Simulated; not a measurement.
# Fe3S: one candidate structure, part 2 of 2

Where does Fe3S go from the start given, BiF3 (D0_3) type (Fm-3m, No. 225)?

DFT PBE, scalar-relativistic, plane waves, PAW. The steps go on from the part before.

## 4. Full relaxation (candidate A)

input.yaml reads:

```yaml
crystal:
  lattice:
    - [0.0, 2.830669579, 2.830669579]
    - [2.830669579, 0.0, 2.830669579]
    - [2.830669579, 2.830669579, 0.0]
  atoms:
    - { symbol: Fe, position: [0.5, 0.5, 0.5], spin: 2.25 }
    - { symbol: Fe, position: [0.25, 0.25, 0.25], spin: 2.25 }
    - { symbol: Fe, position: [0.75, 0.75, 0.75], spin: 2.25 }
    - { symbol: S, position: [0.0, 0.0, 0.0] }
basis:
  ecutwfc: 420
kpoints:
  mp_grid: { grid: [14, 14, 14] }
hamiltonian:
  xc: pbe
scf:
  occupations: { method: gaussian, width: 0.1 }
output:
  forces: true
  stress: true
  eigenvalues: true
  populations: true
  write_density: true
  write_potential: true
  elf: true
  volumetric_format: npy
magnetization:
  spin_polarized: true
relax:
  adjacent_minimum: "off"
  f_tol: 0.01
  max_steps: 80
  cell: { stress_tol: 0.05 }
```

Run with:

```console
$ dft run input.yaml --threads 1 --pin off --max-ram 2560MiB --backend cpu --events-out ev --progress --plain --runs-dir out
```

The program printed:

```text
Warning: RAYON_NUM_THREADS=1 ignored (pool sized by the plan → 1); use --threads N
Engine: dft, aarch64-unknown-linux-gnu
Pseudopotentials: kind: paw
Pseudopotential: Fe, paw, valence charge 16, recommended cutoff 420 eV (normal), Fe.paw
Pseudopotential: S, paw, valence charge 6, recommended cutoff 420 eV (normal), S.paw
Functional definition: PBE
  parameter kappa = 0.804
  parameter beta = 0.06672455060314922
  exchange = pbe_x(kappa = kappa, mu = beta*pi^2/3)
  correlation = pbe_c(beta = beta)
Crystal: 4 atoms, lattice volume = 45.363 Å³
Basis set: ecut = 420 eV, 893 PW (Γ), exchange–correlation on 54×54×54 points (8 copies of the dense FFT grid, shifted against one another)
Bands: 37, of which v1, the nominal top of the filled ones, is band 27 counted from 1 (26 counted from 0)
Symmetry: 48 space group operations
Space group: Fm-3m (ITA 225), of the structure as read, at distance tolerance 3.6e-5 Å
Magnetic group: BNS 225.116 (UNI 1618), of the structure as read, at distance tolerance 3.6e-5 Å
k-points: 104 of 2744
Non-local potential: Fe, projectors of the file, l = 0: 3, l = 1: 2, l = 2: 3, l = 3: 1
Non-local potential: S, projectors of the file, l = 0: 2, l = 1: 2, l = 2: 2
PAW form: soft (Blöchl's): semilocal exchange-correlation on the pseudo side does not see the compensation charge
PAW one-centre angular grid: Fe, 590 points (default); XC on 64 Gauss nodes
PAW one-centre angular grid: S, 110 points (default); XC on 64 Gauss nodes
Initial density: superposition of atomic densities (chi_scale 0.1, normalization cell, long waves kept (reshape's long-wave potential 0.00 eV rms))
Starting moments: Σ|m| = 6.75 μB on 3 of 4 sites
Initial wavefunctions: pseudopotential atomic-orbital guess
Functional: x = pbe(κ = 0.804, μ = 0.2195149727645171), c = pbe(β = 0.06672455060314922)
SCF iter   1: F=—  HF=-14338.818781 eV  |F-HF|=—  |Δ(HF+E_count)|=         —  Δρ=4.52e-2 (↑4.52e-2 ↓3.99e-2)  dr2=3.27e0  dr2_m=3.65e-1  M=6.364 μB ∫|m|=6.540 μB  β_m=0.30  ethr=3.10e-3  ⟨swp⟩=4.9  Hψ=26300  notcnv=0
Mixer restart at iter 1: flushing history
preconditioner: auto → Kerker (q_TF=auto, 2.809 Å⁻¹)  [metal: Δε(μ)=0.010 eV  Ē_g=7.522 eV  σ=0.100 eV  W_gap=0.05  n_scr=14 (ndim 8)  ℏωp=30.2 eV  f_vac=0.000  D(μ)=4.36/eV (n_scr^D=58)]
spin=Collinear: Kerker preconditioning applied to the charge; magnetization (m = ρ↑ − ρ↓) channel mixes plain (no charge-response kernel on spin).
SCF iter   2: F=—  HF=-14340.393050 eV  |F-HF|=—  |Δ(HF+E_count)|=    1.57e0  Δρ=3.32e-2 (↑3.32e-2 ↓3.18e-2)  dr2=1.97e0  dr2_m=2.15e-1  M=6.373 μB ∫|m|=6.546 μB  β_m=0.65  ethr=3.10e-3  ⟨swp⟩=2.0  Hψ=10911  notcnv=0  defer=428
SCF iter   3: F=—  HF=-14342.640639 eV  |F-HF|=—  |Δ(HF+E_count)|=    2.25e0  Δρ=2.21e-2 (↑2.21e-2 ↓7.96e-3)  dr2=2.43e-1  dr2_m=4.45e-2  M=6.394 μB ∫|m|=6.603 μB  β_m=0.61  ethr=3.10e-3  ⟨swp⟩=3.0  Hψ=13857  notcnv=0  defer=428
SCF iter   4: F=—  HF=-14342.570694 eV  |F-HF|=—  |Δ(HF+E_count)|=         —  Δρ=2.18e-2 (↑1.03e-2 ↓2.18e-2)  dr2=1.03e-1  dr2_m=9.38e-2  M=6.331 μB ∫|m|=6.536 μB  β_m=0.61  ethr=4.51e-4  ⟨swp⟩=2.6  Hψ=14312  notcnv=0  defer=369
Mixer restart at iter 4: flushing history
SCF iter   5: F=—  HF=-14342.603807 eV  |F-HF|=—  |Δ(HF+E_count)|=   3.31e-2  Δρ=1.24e-2 (↑1.24e-2 ↓7.71e-3)  dr2=1.05e-2  dr2_m=3.78e-2  M=6.318 μB ∫|m|=6.519 μB  β_m=0.80  ethr=1.91e-4  ⟨swp⟩=2.1  Hψ=14298  notcnv=0  defer=369
SCF iter   6: F=—  HF=-14342.607459 eV  |F-HF|=—  |Δ(HF+E_count)|=   3.65e-3  Δρ=8.77e-3 (↑3.18e-3 ↓8.77e-3)  dr2=5.17e-2  dr2_m=5.78e-3  M=6.297 μB ∫|m|=6.493 μB  β_m=0.82  ethr=1.95e-5  ⟨swp⟩=2.0  Hψ=15951  notcnv=0  defer=369
SCF iter   7: F=—  HF=-14342.602126 eV  |F-HF|=—  |Δ(HF+E_count)|=   5.33e-3  Δρ=2.00e-3 (↑1.19e-3 ↓2.00e-3)  dr2=2.64e-3  dr2_m=1.53e-4  M=6.286 μB ∫|m|=6.479 μB  β_m=0.91  ethr=1.95e-5  ⟨swp⟩=2.0  Hψ=15694  notcnv=0  defer=373
SCF iter   8: F=—  HF=-14342.603300 eV  |F-HF|=—  |Δ(HF+E_count)|=   1.17e-3  Δρ=1.32e-3 (↑1.24e-3 ↓1.32e-3)  dr2=1.68e-3  dr2_m=1.36e-4  M=6.296 μB ∫|m|=6.488 μB  β_m=0.78  ethr=4.89e-6  ⟨swp⟩=2.0  Hψ=10724  notcnv=0  defer=371
SCF iter   9: F=—  HF=-14342.603143 eV  |F-HF|=—  |Δ(HF+E_count)|=   1.57e-4  Δρ=5.08e-4 (↑3.03e-4 ↓5.08e-4)  dr2=2.08e-4  dr2_m=9.52e-6  M=6.291 μB ∫|m|=6.485 μB  β_m=0.82  ethr=3.11e-6  ⟨swp⟩=2.0  Hψ=9929  notcnv=0  defer=372
SCF iter  10: F=—  HF=-14342.603152 eV  |F-HF|=—  |Δ(HF+E_count)|=   9.39e-6  Δρ=1.21e-4 (↑1.21e-4 ↓6.90e-5)  dr2=7.59e-6  dr2_m=1.34e-6  M=6.292 μB ∫|m|=6.485 μB  β_m=0.91  ethr=3.85e-7  ⟨swp⟩=2.1  Hψ=9911  notcnv=0  defer=371
SCF iter  11: F=—  HF=-14342.603153 eV  |F-HF|=—  |Δ(HF+E_count)|=   4.15e-7  Δρ=2.18e-5 (↑2.18e-5 ↓9.36e-6)  dr2=1.60e-7  dr2_m=2.86e-8  M=6.292 μB ∫|m|=6.485 μB  β_m=0.95  ethr=1.41e-8  ⟨swp⟩=2.0  Hψ=10040  notcnv=0  defer=370
SCF iter  12: F=—  HF=-14342.603153 eV  |F-HF|=—  |Δ(HF+E_count)|=  3.71e-10  Δρ=8.70e-6 (↑8.70e-6 ↓5.63e-6)  dr2=4.92e-8  dr2_m=6.18e-9  M=6.293 μB ∫|m|=6.485 μB  β_m=0.98  ethr=2.97e-10  ⟨swp⟩=2.1  Hψ=12460  notcnv=0  defer=370
SCF iter  13: F=-14342.603153 eV  HF=-14342.603153 eV  |F-HF|=8.45e-8  |Δ(HF+E_count)|=   4.16e-9  Δρ=1.13e-5 (↑2.92e-6 ↓1.13e-5)  dr2=9.46e-8  dr2_m=7.63e-9  M=6.293 μB ∫|m|=6.485 μB  ethr=9.10e-11  ⟨swp⟩=10.7  Hψ=45989  notcnv=0
SCF 1 converged in 13 iterations: F = -14342.603153 eV  dr2 = 9.46e-8
relax step   1: F+E_penalty+E_count = -14342.60315257 eV  Δ(F+E_penalty+E_count) = +0.000e0 eV  max|allowed force component| = 4.626e-17 eV/Å  Δτ_max = 0.0000 Å  P = +0.241 GPa  Ω = 45.363 Å³  (13 SCF iters, dr2 threshold 1.00e-7 eV, accepted)
[... 15 lines left out ...]
relax step   2: F+E_penalty+E_count = -14342.60317456 eV  Δ(F+E_penalty+E_count) = -2.199e-5 eV  max|allowed force component| = 1.295e-16 eV/Å  Δτ_max = 0.0000 Å  P = +0.130 GPa  Ω = 45.396 Å³  energy of the carried Pulay correction = -1.629e-5 eV  (8 SCF iters, dr2 threshold 1.45e-7 eV, accepted)
[... 12 lines left out ...]
relax step   3: F+E_penalty+E_count = -14342.60317119 eV  Δ(F+E_penalty+E_count) = +3.373e-6 eV  max|allowed force component| = 1.388e-16 eV/Å  Δτ_max = 0.0000 Å  P = +0.000 GPa  Ω = 45.434 Å³  energy of the carried Pulay correction = -3.546e-5 eV  (8 SCF iters, dr2 threshold 4.24e-8 eV, accepted)
[... 12 lines left out ...]
relax step   4: F+E_penalty+E_count = -14342.60320496 eV  Δ(F+E_penalty+E_count) = -3.378e-5 eV  max|allowed force component| = 3.099e-16 eV/Å  Δτ_max = 0.0000 Å  P = +0.001 GPa  Ω = 45.434 Å³  stress off target by 6.45e-4 GPa  SCF on the basis re-selected at this cell (its energy is not comparable with the rows above)  (8 SCF iters)
basis re-selected at this cell: Δ(F+E_penalty+E_count) = -3.378e-5 eV, ΔP = +0.000 GPa vs the last step (what re-selecting the basis moved, of the pressure what is left beyond the Pulay correction that the steps carried, after the strain that the cell walked since its last selection, with what the two solves' SCF thresholds leave and, on support functions, any second-order correction that the steps lacked; it is no measure of the basis error at this ecutwfc). This SCF's stress stands 6.45e-4 GPa from its target on what of the cell is left free (relax.cell.stress_tol is 5.00e-2 GPa) and its largest allowed force component is 3.10e-16 eV/Å (relax.f_tol is 1.00e-2 eV/Å): within both
SCF converged after 8 iterations
Magnetization: 6.3017 μB (30.1508 up, 23.8492 down)
Absolute magnetization: 6.4965 μB (∫|ρ↑−ρ↓|, with the PAW one-centre terms)
Spin contamination: 0.0930 ħ² per cell (⟨S²⟩ above its minimum at these occupations)
Per-site moments (μB) at R_I (Å): [(2.6021658525638687, 1.0117489066835181), (1.830937764551191, 1.0117489066835181), (1.8309377645511902, 1.0117489066835181), (0.0492534543726158, 1.0117489066835181)]
Free energy (F): -14342.603205 eV
Harris-Foulkes:  -14342.603205 eV  (|F-HF|=1.09e-11)
Internal energy: -14342.589170 eV  (E = F + TS)
E sigma→0 (E₀):  -14342.596188 eV
Entropy (-TS):   -0.014035 eV (-3.509 meV/atom)
Fermi energy:    18.485203 eV
--- Per-component energies (eV) ---
  E_band       = -595.868605
  E_kinetic    = 1167.680976
  E_local      = -6899.396148  (includes V_loc(G=0)·N_el)
  E_nonlocal   = 691.937533
  E_hartree    = 2949.905494
  E_xc         = -451.588263
  E_vxc        = -544.250576  (∫ρ·V_xc dr)
  E_paw        = -4705.280863  (= ΣΔE_a)
  E_vpaw       = -911.654362  (= ΣTr[D̂ρ^β])
  E_aug_tail   = 0.002881  (compensation charges beyond the density's cutoff)
  E_ewald      = -7095.850781
  E_smearing   = -0.014035  (= −TS)
  E_closure    = 0.000000  (closes the sum)
  Σ components = -14342.603205   (vs F -14342.603205, Δ=0.00e0)
--- Forces (eV/Å), atoms counted from 1 ---
  atom   1  Fe     0.00000000    -0.00000000    -0.00000000
  atom   2  Fe    -0.00000000    -0.00000000    -0.00000000
  atom   3  Fe     0.00000000     0.00000000     0.00000000
  atom   4  S     -0.00000000     0.00000000    -0.00000000
  max |Σ_I F_I| component: 9.25e-17 eV/Å
--- Stress (GPa, compression-positive) ---
        0.000645       0.000000       0.000000
        0.000000       0.000645       0.000000
        0.000000       0.000000       0.000645
  P = ⅓ Tr σ = 0.0006 GPa (0.006 kbar)
--- Band table (eV; the first three rows and the last of 208) ---
  k-point 0 ↑: bands = ["-70.2981", "-69.3313", "-69.3170", "-36.3771", "-36.3771", "-36.3771", "-35.4474", "-35.4474", "-35.4474", "-35.3796", "-35.3796", "-35.3796", "2.3192", "12.0529", "12.0529", "12.0529", "13.5815", "13.5815", "14.9945", "14.9945", "14.9945", "15.7768", "16.8639", "16.8639", "17.3924", "17.3924", "17.3924", "17.6419", "17.6419", "18.8944", "18.8944", "18.8944", "23.1195", "23.1195", "23.1195", "26.8766", "26.8766"]
[... 3 lines left out ...]
--- Relaxed structure (3 steps of the walk, 3 accepted, 1 SCFs on fresh bases) ---
  F+E_penalty+E_count = -14342.60320496 eV   max|allowed force component| = 3.099e-16 eV/Å   (the final SCF, on the basis selected at the relaxed cell)
  cell:  # Å, volume = 45.4344 Å³
    - [-1.4330733842518833e-35, 2.832162441823218, 2.832162441823218]
    - [2.832162441823218, 1.2181123766141018e-34, 2.832162441823218]
    - [2.832162441823218, 2.832162441823218, 3.3358763777863314e-34]
  atoms:
    - { symbol: Fe, position: [0.5, 0.5, 0.5] }
    - { symbol: Fe, position: [0.25, 0.25, 0.25] }
    - { symbol: Fe, position: [0.75, 0.75, 0.75] }
    - { symbol: S, position: [-1.281027287790198e-34, 1.1924361890495207e-34, 1.16231521547769e-34] }
--- Löwdin populations: 4 sites ---
  site symbol       q [e]    m [muB]
     0     Fe     15.6126     2.6474
     1     Fe     15.7556     1.8408
     2     Fe     15.7556     1.8408
     3      S      6.1380     0.1226
  spilling = 0.013669 (of n_electrons = 54.000000)
```

Run time: 84 s. Hardware: 1 thread of Arm Neoverse V2, shared host; peak memory 0.54 GiB.

Relaxation path:

| step | energy from step 1 (eV/cell) | largest force component (eV/Å) | pressure (GPa) | volume (Å³) |
| --- | --- | --- | --- | --- |
| 1 | 0.0000 | 0.0000 | 0.24 | 45.36 |
| 2 | 0.0000 | 0.0000 | 0.13 | 45.40 |
| 3 | 0.0000 | 0.0000 | 0.00 | 45.43 |
| 4 | -0.0001 | 0.0000 | 0.00 | 45.43 |

Step 1 is the start. Step 4 repeats the geometry before it on a plane-wave basis chosen anew for that cell, so its energy need not be comparable with the rows above.

Lengths and angles in the start's conventional setting:

|  | before | after | change |
| --- | --- | --- | --- |
| a (Å) | 5.661 | 5.664 | +0.1 % |
| b (Å) | 5.661 | 5.664 | +0.1 % |
| c (Å) | 5.661 | 5.664 | +0.1 % |
| volume (Å³/atom) | 11.34 | 11.36 | +0.2 % |
| shortest distance (Å) | 2.451 | 2.453 | +0.1 % |
| space group (0.01 Å) | Fm-3m | Fm-3m | same |

Forces and stress were held to the start's 48 operations: a distortion of lower symmetry was not tested.

Per atom:

| atom | moment in the atom's sphere (μB) | Löwdin electrons |
| --- | --- | --- |
| Fe1 | 2.60 | 15.61 |
| Fe2 | 1.83 | 15.76 |
| Fe3 | 1.83 | 15.76 |
| S4 | 0.05 | 6.14 |

The Löwdin counts miss 0.74 of the 54 electrons, which the atomic orbitals do not span, so they are no charges.

Axes a, b and c in the maps are those of this run's conventional cell (a, b, c = 5.664, 5.664, 5.664 Å).

Density in a lattice plane of the grid's cell (edges 5.66 and 5.66 Å, at 0.000 of the third edge), which holds Fe and S.

Values in e/Å³, 12 rows by 12 columns:
```
 0.97  1.00  0.47  0.24  0.35  3.05  9.43  3.05  0.35  0.24  0.47  1.00
 0.60  0.47  0.29  0.23  0.26  0.35  0.42  0.35  0.26  0.23  0.29  0.47
 0.25  0.24  0.23  0.23  0.23  0.24  0.25  0.24  0.23  0.23  0.23  0.24
 0.42  0.35  0.26  0.23  0.29  0.47  0.60  0.47  0.29  0.23  0.26  0.35
 9.43  3.05  0.35  0.24  0.47  1.00  0.97  1.00  0.47  0.24  0.35  3.05
32.50  9.43  0.42  0.25  0.60  0.97  0.02  0.97  0.60  0.25  0.42  9.43
 9.43  3.05  0.35  0.24  0.47  1.00  0.97  1.00  0.47  0.24  0.35  3.05
 0.42  0.35  0.26  0.23  0.29  0.47  0.60  0.47  0.29  0.23  0.26  0.35
 0.25  0.24  0.23  0.23  0.23  0.24  0.25  0.24  0.23  0.23  0.23  0.24
 0.60  0.47  0.29  0.23  0.26  0.35  0.42  0.35  0.26  0.23  0.29  0.47
 0.97  1.00  0.47  0.24  0.35  3.05  9.43  3.05  0.35  0.24  0.47  1.00
 0.02  0.97  0.60  0.25  0.42  9.43 32.50  9.43  0.42  0.25  0.60  0.97
```
Columns run along the first of these edges and rows up along the second, over one cell in 12 and 12 even steps from the bottom left corner. Atoms in the plane (fractional): Fe at (0.00, 0.50), Fe at (0.50, 1.00), S at (0.00, 0.00), S at (0.50, 0.50).

ELF in the same plane.

Values, 12 rows by 12 columns:
```
0.52 0.76 0.62 0.26 0.15 0.37 0.56 0.37 0.15 0.26 0.62 0.76
0.71 0.62 0.35 0.27 0.30 0.15 0.10 0.15 0.30 0.27 0.35 0.62
0.24 0.26 0.27 0.25 0.27 0.26 0.24 0.26 0.27 0.25 0.27 0.26
0.10 0.15 0.30 0.27 0.35 0.62 0.71 0.62 0.35 0.27 0.30 0.15
0.56 0.37 0.15 0.26 0.62 0.76 0.52 0.76 0.62 0.26 0.15 0.37
0.87 0.56 0.10 0.24 0.71 0.52 0.02 0.52 0.71 0.24 0.10 0.56
0.56 0.37 0.15 0.26 0.62 0.76 0.52 0.76 0.62 0.26 0.15 0.37
0.10 0.15 0.30 0.27 0.35 0.62 0.71 0.62 0.35 0.27 0.30 0.15
0.24 0.26 0.27 0.25 0.27 0.26 0.24 0.26 0.27 0.25 0.27 0.26
0.71 0.62 0.35 0.27 0.30 0.15 0.10 0.15 0.30 0.27 0.35 0.62
0.52 0.76 0.62 0.26 0.15 0.37 0.56 0.37 0.15 0.26 0.62 0.76
0.02 0.52 0.71 0.24 0.10 0.56 0.87 0.56 0.10 0.24 0.71 0.52
```
Columns run along the first of these edges and rows up along the second, over one cell in 12 and 12 even steps from the bottom left corner. Atoms in the plane (fractional): Fe at (0.00, 0.50), Fe at (0.50, 1.00), S at (0.00, 0.00), S at (0.50, 0.50).

Both are smooth fields of the valence electrons: close to the nuclei they are not physical.

Spin density (up less down) in a lattice plane of the grid's cell (edges 5.66 and 5.66 Å, at 0.000 of the third edge), which holds Fe and S.

Values in e/Å³, 12 rows by 12 columns:
```
 0.02  0.02  0.00 -0.01  0.05  0.52  2.09  0.53  0.05 -0.01  0.00  0.02
 0.00  0.00 -0.01 -0.01 -0.01  0.05  0.15  0.05 -0.01 -0.01 -0.01  0.00
 0.00 -0.01 -0.01 -0.01 -0.01 -0.01  0.00 -0.01 -0.01 -0.01 -0.01 -0.01
 0.15  0.05 -0.01 -0.01 -0.01  0.00  0.00  0.00 -0.01 -0.01 -0.01  0.05
 2.09  0.52  0.05 -0.01  0.00  0.02  0.02  0.02  0.00 -0.01  0.05  0.53
 6.01  2.09  0.15  0.00  0.00  0.02  0.00  0.02  0.00  0.00  0.15  2.09
 2.09  0.53  0.05 -0.01  0.00  0.02  0.02  0.02  0.00 -0.01  0.05  0.52
 0.15  0.05 -0.01 -0.01 -0.01  0.00  0.00  0.00 -0.01 -0.01 -0.01  0.05
 0.00 -0.01 -0.01 -0.01 -0.01 -0.01  0.00 -0.01 -0.01 -0.01 -0.01 -0.01
 0.00  0.00 -0.01 -0.01 -0.01  0.05  0.15  0.05 -0.01 -0.01 -0.01  0.00
 0.02  0.02  0.00 -0.01  0.05  0.53  2.09  0.52  0.05 -0.01  0.00  0.02
 0.00  0.02  0.00  0.00  0.15  2.09  6.01  2.09  0.15  0.00  0.00  0.02
```
Columns run along the first of these edges and rows up along the second, over one cell in 12 and 12 even steps from the bottom left corner. Atoms in the plane (fractional): Fe at (0.00, 0.50), Fe at (0.50, 1.00), S at (0.00, 0.00), S at (0.50, 0.50).

Outside the cores ELF peaks at 0.81 in the shell around S, 0.8 Å from S.

## 5. Results

This closing draws on all 2 parts.

Formation energies count from the elements, computed with the same settings in runs not shown here.

Rows marked E are candidates relaxed earlier by the same steps.

```
candidate                               start  space group at the end  atoms  volume (Å³/atom)  energy above the lowest (meV/atom)  gap on the mesh (eV)  formation energy (eV/atom)  largest moment (μB)
       E1  Cu3Au (L1_2) type (Pm-3m, No. 221)                   Pm-3m      4             12.34                                 0.0                  0.00                      +0.154                 2.82
        A   BiF3 (D0_3) type (Fm-3m, No. 225)                   Fm-3m      4             11.36                                75.9                  0.00                      +0.230                 2.60
```

**Reading.** The lowest is E1, in Pm-3m; A follows 76 meV/atom higher. The ranking holds among these candidates alone. The lowest formation energy here, +0.15 eV/atom, is positive, so the elements lie lower than the structures tried; another structure of the compound can lie lower.
